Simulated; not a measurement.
# CHClF2: atomisation energy in Python

A script is to give an atomisation energy; the system is CHClF2.

Program: an electronic-structure code, driven from Python. Level of theory: r2SCAN+D3(BJ)/def2-TZVPP. These are calculated values, not measurements.

### Step 1. The system

Bond lengths: F1–C2 1.384 Å, C2–F3 1.344 Å, C2–Cl4 1.692 Å, C2–H5 1.090 Å. Angles: F1–C2–F3 105.3°, F1–C2–Cl4 113.6°, F1–C2–H5 110.4°, F3–C2–Cl4 108.5°, F3–C2–H5 109.2°, Cl4–C2–H5 109.6°.

The script holds or builds the structure itself.

### Step 2. The code

tae_chclf2.py reads:

```python
"""Energy to split CHClF2 into its atoms."""

from collections import Counter

import dft as az

BASIS = "def2-TZVPP"
FUNCTIONAL = "r2scan"
DISPERSION = "d3bj"


def energy_of(molecule, charge=0, unpaired=0):
    calc = (
        molecule.calculation()
        .basis(gaussian=BASIS)  # the orbital basis, by name
        .functional(FUNCTIONAL, dispersion=DISPERSION)
        .scf(lower_state_search="standard")
    )
    if charge:
        calc = calc.charge(charge)
    if unpaired:
        calc = calc.spin("collinear", total=unpaired)
    return calc.run(threads=1).report["free_energy_ev"]

geometry_ang = [
    ("F", (0.0659, -0.5983, 1.2556)),
    ("C", (0.0764, 0.0399, 0.0273)),
    ("F", (0.8153, -0.7455, -0.7753)),
    ("Cl", (-1.4601, 0.213, -0.6596)),
    ("H", (0.5525, 1.0172, 0.1106)),
]
system = az.Crystal.molecule()
for symbol, xyz in geometry_ang:
    system = system.atom(symbol, xyz)

# Hund ground states
unpaired = {"F": 1, "C": 2, "Cl": 1, "H": 1}
counts = Counter(site.symbol for site in system.cartesian_sites)
atom_energy = {s: energy_of(az.Crystal.molecule().atom(s, (0, 0, 0)), 0, unpaired[s]) for s in counts}
whole = energy_of(system, 0, 0)
for s, e in atom_energy.items():
    print(f"{s:2s} x{counts[s]}  {e:14.5f} eV")
print(f"CHClF2: {whole:.5f} eV")
split = sum(counts[s] * e for s, e in atom_energy.items()) - whole
print(f"atomisation energy (no zero-point term): {96.485332 * split:.1f} kJ/mol, {split / sum(counts.values()):.3f} eV an atom")
```

### Step 3. The input behind the calls

The package turns the script's settings into the engine's input (first run):

```yaml
crystal:
  periodic: [false, false, false]
  atoms:
    - { symbol: F, position_ang: [0.0, 0.0, 0.0] }
basis:
  gaussian:
    orbitals: def2-TZVPP
hamiltonian:
  xc: r2scan
  dispersion: d3bj
magnetization:
  spin_polarized: true
  initial_magnetization: 1.0
scf:
  lower_state_search: standard
```

### Step 4. Launch

Run with:

```bash
python tae_chclf2.py
```

Log:

```text
DeckWarning: the engine holds no damping parameters fitted to this dispersion correction and functional, so the run takes those fitted to r2scan beside the three-body term, which d3bj leaves out (hamiltonian.dispersion, under Limitations)
F  x2     -2713.72719 eV
C  x1     -1029.48623 eV
Cl x1    -12520.41953 eV
H  x1       -13.60370 eV
CHClF2: -19009.12704 eV
atomisation energy (no zero-point term): 1752.5 kJ/mol, 3.633 eV an atom
```

(Warnings from the package without file and line.)

Wall time 9.2 s (1 thread of Arm Neoverse V1, shared host); peak memory 0.22 GiB.

### Step 5. Inputs of later runs

The engine's inputs for some of the other runs:

Run 2, against run 1:

```diff
@@ -4 +4 @@
-    - { symbol: F, position_ang: [0.0, 0.0, 0.0] }
+    - { symbol: C, position_ang: [0.0, 0.0, 0.0] }
@@ -13 +13 @@
-  initial_magnetization: 1.0
+  initial_magnetization: 2.0
```

Run 4, against run 1:

```diff
@@ -4 +4 @@
-    - { symbol: F, position_ang: [0.0, 0.0, 0.0] }
+    - { symbol: H, position_ang: [0.0, 0.0, 0.0] }
```

Run 5, against run 1:

```diff
@@ -4 +4,5 @@
-    - { symbol: F, position_ang: [0.0, 0.0, 0.0] }
+    - { symbol: F, position_ang: [0.0659, -0.5983, 1.2556] }
+    - { symbol: C, position_ang: [0.0764, 0.0399, 0.0273] }
+    - { symbol: F, position_ang: [0.8153, -0.7455, -0.7753] }
+    - { symbol: Cl, position_ang: [-1.4601, 0.213, -0.6596] }
+    - { symbol: H, position_ang: [0.5525, 1.0172, 0.1106] }
@@ -11,3 +14,0 @@
-magnetization:
-  spin_polarized: true
-  initial_magnetization: 1.0
```

### Step 6. The runs side by side

One row for each of the 5 runs:

```tsv
run	system	unpaired or total moment	energy (eV)	<S²>	SCF cycles	CPU time (s)
1	F	1	-2713.7272	0.75	13	0.57
2	C	2	-1029.4862	2.01	27	0.85
3	Cl	1	-12520.4195	0.76	27	1.4
4	H	1	-13.6037	0.75	8	0.3
5	CHClF2	not set	-19009.1270	0.00	18	5.4
```

Totals carry meaning only in balanced differences at one level of theory.

### Step 7. Summary of results

| quantity | value |
| --- | --- |
| atomisation energy, no zero point | 1752.5 kJ/mol |
| runs compared | 5 |

What this shows: Zero-point motion and spin-orbit terms of the atoms are left out, and both would lower it. 1752.5 kJ/mol from the electronic energies, without the zero-point term. What to keep in mind:
- The geometry is a force-field or estimated start, not a minimum of this method, and the basis set is short of its limit. All parts are taken at fixed geometry, without zero-point energy.
- A dispersion term here runs with damping parameters fitted for another variant or functional.
